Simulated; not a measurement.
# MnPt3: the cost of one run

Program: an electronic-structure code. Level of theory: DFT PBE, scalar-relativistic, plane waves, PAW. These are calculated values, not measurements.

1 further run of the same task is left out (set aside as unsound or not needed).

**1. The starting structure**

Symmetry: Pm-3m, No. 221, cubic system. The conventional cell has a = 3.927 Å, b = 3.927 Å, c = 3.927 Å, α = 90.00°, β = 90.00°, γ = 90.00°. Mn (site symmetry m-3m) is surrounded by 12 Pt at 2.78 Å. Around Pt (site symmetry 4/mmm) lie 4 Mn at 2.78 Å and 8 Pt at 2.78 Å.

As a file:

```cif
data_structure
_symmetry_space_group_name_H-M 'Pm-3m'
_symmetry_Int_Tables_number 221
_cell_length_a 3.9267
_cell_length_b 3.9267
_cell_length_c 3.9267
_cell_angle_alpha 90.000
_cell_angle_beta 90.000
_cell_angle_gamma 90.000
_cell_volume 60.54
loop_
_atom_site_label
_atom_site_type_symbol
_atom_site_symmetry_multiplicity
_atom_site_Wyckoff_symbol
_atom_site_fract_x
_atom_site_fract_y
_atom_site_fract_z
_atom_site_occupancy
Mn1 Mn 1 a 0.00000 0.00000 0.00000 1
Pt1 Pt 3 c 0.00000 0.50000 0.50000 1
```

This cell was relaxed beforehand with the same method: volume 15.14 Å³/atom, gap on the mesh none (metal), site moments up to 3.8 μB.

Its energy, with the smearing taken to zero, is -41469.2713 eV for the 4-atom cell on a 12×12×12 mesh; differences below count from it.

**2. Next cell: Mn and Pt exchanged on 2 pairs of sites drawn at random in a supercell of the crystal**

In a supercell of the relaxed crystal with 16 atoms, 2 Mn and as many Pt trade places (50 % of the Mn sites); all atoms are shaken by 0.02 Å.

The cell holds 12 Pt, 4 Mn: a = 6.801 Å, b = 6.801 Å, c = 6.801 Å, α = 109.47°, β = 109.47°, γ = 109.47°.

**3. Relaxation without symmetry, coarse mesh**

Cell and atoms move without symmetry, on a coarse mesh with loose thresholds.

input.yaml

```yaml
crystal:
  lattice:
    - [-3.9266814076, 3.9266814076, 3.9266814076]
    - [3.9266814076, -3.9266814076, 3.9266814076]
    - [3.9266814076, 3.9266814076, -3.9266814076]
  atoms:
    - { symbol: Pt, position: [0.996818356, 0.5013730748, 0.5019383797], spin: 0.16 }
    - { symbol: Mn, position: [0.5031170418, 0.000797122, 0.5026204588], spin: 4.18 }
    - { symbol: Mn, position: [0.5015651487, 0.5030303367, 0.0025619435], spin: 4.18 }
    - { symbol: Pt, position: [0.0025279162, 0.0054210329, 0.0044981523], spin: 0.16 }
    - { symbol: Mn, position: [0.4962491175, 0.2469629354, 0.2518000169], spin: 4.18 }
    - { symbol: Pt, position: [0.0042202717, 0.7542418618, 0.2479763609], spin: 0.16 }
    - { symbol: Pt, position: [0.0007637765, 0.2515187206, 0.7575030083], spin: 0.16 }
    - { symbol: Pt, position: [0.4994624289, 0.7474384276, 0.7482230511], spin: 0.16 }
    - { symbol: Pt, position: [0.7478353414, 0.5029482996, 0.7534487266], spin: 0.16 }
    - { symbol: Mn, position: [0.2521512455, 0.9972216032, 0.75375588], spin: 4.18 }
    - { symbol: Pt, position: [0.2486708788, 0.4966287226, 0.2505845789], spin: 0.16 }
    - { symbol: Pt, position: [0.7512432373, 0.9984187971, 0.2544668146], spin: 0.16 }
    - { symbol: Pt, position: [0.7481730965, 0.7504617572, 0.5012954131], spin: 0.16 }
    - { symbol: Pt, position: [0.2492399522, 0.2541758755, 0.5040867155], spin: 0.16 }
    - { symbol: Pt, position: [0.2501788164, 0.7415297842, 0.9983727557], spin: 0.16 }
    - { symbol: Pt, position: [0.7461202447, 0.2465760765, 0.9972391108], spin: 0.16 }
  symmetry: { detect: false }
basis:
  ecutwfc: 420
kpoints:
  mp_grid: { grid: [3, 3, 3], shift: [0.0, 0.0, 0.0] }
hamiltonian:
  xc: pbe
scf:
  occupations: { method: gaussian, width: 0.1 }
  lower_state_search: "off"
output:
  forces: true
  stress: true
  eigenvalues: true
  populations: true
magnetization:
  spin_polarized: true
relax:
  adjacent_minimum: "off"
  f_tol: 0.04
  max_steps: 50
  cell: { stress_tol: 0.3 }
```

On the command line:

```sh
> dft run input.yaml --threads 4 --pin off --max-ram 9216MiB --backend cpu --events-out ev --progress --plain --runs-dir out
```

**Question.** How long does this run take on 4 threads of Intel Xeon at 2.50GHz (Skylake/Cascade Lake), shared host, and how much memory does it need?

About 7.7 min, with a peak of 1.7 GiB.
